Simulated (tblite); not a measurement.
**C2H6BN (SMILES [BH3-][N+]#CC): GFN1-xTB**

Aim: a structure relaxation of C2H6BN. 

Program for the calculation: tblite 0.8.0.

18 further runs of the same task are left out: 18 set aside as unsound or not needed.

## Step 1: The structure to begin with

The species is C2H6BN (10 atoms), meant as a singlet with charge 0. SMILES: `[BH3-][N+]#CC`. Geometry: relaxed at GFN2-xTB. The run starts from this shape.

Bond lengths: B1–N2 1.465 Å, N2–C3 1.150 Å, C3–C4 1.433 Å, B1–H5 1.193 Å, B1–H6 1.193 Å, B1–H7 1.193 Å, C4–H8 1.090 Å, C4–H9 1.090 Å, C4–H10 1.090 Å. Some angles: B1–N2–C3 179.7°, N2–C3–C4 179.8°, N2–B1–H5 105.7°, N2–B1–H6 105.8°, N2–B1–H7 105.7°, C3–C4–H8 109.8°, C3–C4–H9 109.9°, C3–C4–H10 109.8°, H5–B1–H6 113.0°, H5–B1–H7 113.0°.

## Step 2: A geometry optimisation at GFN1-xTB

start.xyz

```xyz
10
start geometry
B     -1.035090     1.281960    -1.204710
N     -0.293360     0.363360    -0.338110
C      0.291300    -0.360040     0.338250
C      1.017370    -1.260330     1.184790
H     -1.603200     0.591710    -1.994650
H     -1.778180     1.877110    -0.485980
H     -0.213070     1.984950    -1.707670
H      1.992620    -1.473380     0.746610
H      1.158340    -0.812200     2.168710
H      0.463270    -2.193140     1.292770
```

run.py

```python
# GFN1-xTB geometry optimisation
import json
import numpy as np
from tblite.interface import Calculator
from tblite.interface import symbols_to_numbers
from scipy.optimize import minimize

symbols = list(map(str, np.loadtxt("start.xyz", skiprows=2, usecols=0, dtype=str, ndmin=1)))
numbers = np.array(symbols_to_numbers(symbols))
positions = np.loadtxt("start.xyz", skiprows=2, usecols=(1, 2, 3), ndmin=2) / 0.5291772

calculator = Calculator("GFN1-xTB", numbers, positions, charge=0, uhf=0)
calculator.set("verbosity", 0)
calculator.set("accuracy", 0.01)
last, frames, energies, grads = [None], [], [], []

def fun(x):
    calculator.update(x.reshape(-1, 3))
    last[0] = calculator.singlepoint(last[0])
    return float(last[0].get('energy')), last[0].get('gradient').ravel()

def show(x):
    e, g = fun(x)
    frames.append(x.reshape(-1, 3).tolist())
    energies.append(e)
    grads.append(g.reshape(-1, 3).tolist())
    print(f"{len(energies) - 1:4d} {e:16.9f} {np.abs(g).max():12.3e} {np.linalg.norm(g):12.3e}")

print("step      energy/Eh       max grad     grad norm")
show(positions.ravel())
opt = minimize(fun, positions.ravel(), jac=True, method="BFGS", callback=show, options={"gtol": 3e-05, "maxiter": 500})
print("converged:", opt.success, "-", opt.message)
fun(opt.x)
wfn = last[0]
final = opt.x.reshape(-1, 3)
print("final geometry (angstrom)")
for s, p in zip(symbols, final * 0.529177210903):
    print(f"{s:<2} {p[0]:12.6f} {p[1]:12.6f} {p[2]:12.6f}")
print(f"Total energy: {wfn.get('energy'):.8f} Eh")
eps = np.atleast_2d(wfn.get("orbital-energies")) * 27.211386
occ = np.atleast_2d(wfn.get("orbital-occupations"))
filled = occ.sum(axis=0) if eps.shape[0] == 1 else occ[0]
homo = np.nonzero(filled > 0.5)[0].max()
print("  MO   occupation   energy/eV")
for i in range(max(0, homo - 4), min(eps.shape[1], homo + 5)):
    print(f"{i + 1:4d} {filled[i]:10.4f} {eps[0, i]:12.4f}")
mu = wfn.get("dipole") * 2.541746
print(f"dipole: {np.linalg.norm(mu):.4f} D, components " + " ".join(f"{c:.4f}" for c in mu))
q = wfn.get("charges")
print("Charges:", " ".join(f"{s}{i + 1}={c:+.4f}" for i, (s, c) in enumerate(zip(symbols, q))))
out = {k: np.asarray(wfn.get(k)).tolist() for k in ("energy", "gradient", "charges", "dipole", "orbital-energies", "orbital-occupations")}
out.update(symbols=symbols, positions=(positions * 0.529177210903).tolist(), final=final.tolist(), frames=frames, step_energies=energies, grads=grads, success=bool(opt.success))
json.dump(out, open("results.json", "w"))
```

Started as:

```
$ python run.py
```

The log of the run:

```text
step      energy/Eh       max grad     grad norm
   0    -11.979738199    1.168e-02    2.718e-02
   1    -11.980139891    1.480e-02    3.039e-02
   2    -11.980710884    4.045e-03    1.308e-02
   3    -11.980953868    2.508e-03    8.289e-03
   4    -11.981059209    2.109e-03    7.762e-03
   5    -11.981170182    2.153e-03    6.851e-03
   6    -11.981252278    2.527e-03    6.242e-03
   7    -11.981327437    2.504e-03    6.213e-03
   8    -11.981394097    1.910e-03    5.805e-03
   9    -11.981445559    1.270e-03    3.874e-03
  10    -11.981464165    5.360e-04    1.496e-03
  11    -11.981467048    2.107e-04    5.921e-04
  12    -11.981467527    1.604e-04    4.481e-04
  13    -11.981467847    1.434e-04    3.553e-04
  14    -11.981468126    1.249e-04    2.465e-04
  15    -11.981468249    6.555e-05    1.638e-04
  16    -11.981468288    3.833e-05    1.082e-04
  17    -11.981468303    2.869e-05    6.778e-05
converged: True - Optimization terminated successfully.
final geometry (angstrom)
B     -1.059753     1.313085    -1.234169
N     -0.283986     0.352163    -0.328488
C      0.300355    -0.371591     0.350852
C      1.033814    -1.280931     1.203909
H     -1.628231     0.612917    -2.024176
H     -1.803779     1.905719    -0.504356
H     -0.227734     2.015694    -1.735741
H      2.010665    -1.495992     0.768015
H      1.176455    -0.835282     2.189567
H      0.482193    -2.215784     1.314598
Total energy: -11.98146830 Eh
  MO   occupation   energy/eV
   7     2.0000     -14.4399
   8     2.0000     -14.4398
   9     2.0000     -12.9928
  10     2.0000     -11.0833
  11     2.0000     -11.0831
  12     0.0000      -7.0661
  13     0.0000      -7.0658
  14     0.0000      -4.9619
  15     0.0000      -2.9637
dipole: 6.5416 D, components 3.3159 -4.1083 3.8626
Charges: B1=+0.0572 N2=-0.0943 C3=+0.1853 C4=-0.0741 H5=-0.0957 H6=-0.0958 H7=-0.0957 H8=+0.0711 H9=+0.0711 H10=+0.0711
```

It took 0.86 s on 1 thread of Intel Xeon at 2.70GHz, shared host.

Step by step:

| step | energy from the first frame kept (eV) | largest force (eV/Å) |
| --- | --- | --- |
| 0 | 0.0000 | 0.9561 |
| 1 | -0.0109 | 1.2187 |
| 2 | -0.0265 | 0.3374 |
| 3 | -0.0331 | 0.1658 |
| 4 | -0.0359 | 0.1701 |
| 5 | -0.0390 | 0.1363 |
| 6 | -0.0412 | 0.1311 |
| 7 | -0.0432 | 0.1352 |
| 8 | -0.0451 | 0.1157 |
| 9 | -0.0465 | 0.1010 |
| 10 | -0.0470 | 0.0414 |
| 11 | -0.0470 | 0.0157 |
| 12 | -0.0471 | 0.0102 |
| 13 | -0.0471 | 0.0114 |
| 14 | -0.0471 | 0.0100 |
| 15 | -0.0471 | 0.0052 |
| 16 | -0.0471 | 0.0023 |
| 17 | -0.0471 | 0.0015 |

After the run. Bond lengths: B1–N2 1.531 Å, N2–C3 1.152 Å, C3–C4 1.447 Å, B1–H5 1.199 Å, B1–H6 1.199 Å, B1–H7 1.199 Å, C4–H8 1.091 Å, C4–H9 1.091 Å, C4–H10 1.091 Å. Some angles: B1–N2–C3 179.9°, N2–C3–C4 180.0°, N2–B1–H5 105.3°, N2–B1–H6 105.3°, N2–B1–H7 105.3°, C3–C4–H8 110.0°, C3–C4–H9 110.0°, C3–C4–H10 110.0°, H5–B1–H6 113.3°, H5–B1–H7 113.3°.

## Step 3: What came out

Level: GFN1-xTB.

```
               quantity         value
total energy at the end  -11.98147 Eh
          dipole moment        6.54 D
            HOMO energy     -11.08 eV
            LUMO energy      -7.07 eV
          HOMO–LUMO gap       4.02 eV
```

In words: At the final geometry: Bond lengths: B1–N2 1.531 Å, N2–C3 1.152 Å, C3–C4 1.447 Å, B1–H5 1.199 Å, B1–H6 1.199 Å, B1–H7 1.199 Å, C4–H8 1.091 Å, C4–H9 1.091 Å, C4–H10 1.091 Å. Some angles: B1–N2–C3 179.9°, N2–C3–C4 180.0°, N2–B1–H5 105.3°, N2–B1–H6 105.3°, N2–B1–H7 105.3°, C3–C4–H8 110.0°, C3–C4–H9 110.0°, C3–C4–H10 110.0°, H5–B1–H6 113.3°, H5–B1–H7 113.3°. The optimisation took 17 steps and changed the energy by -0.047 eV.
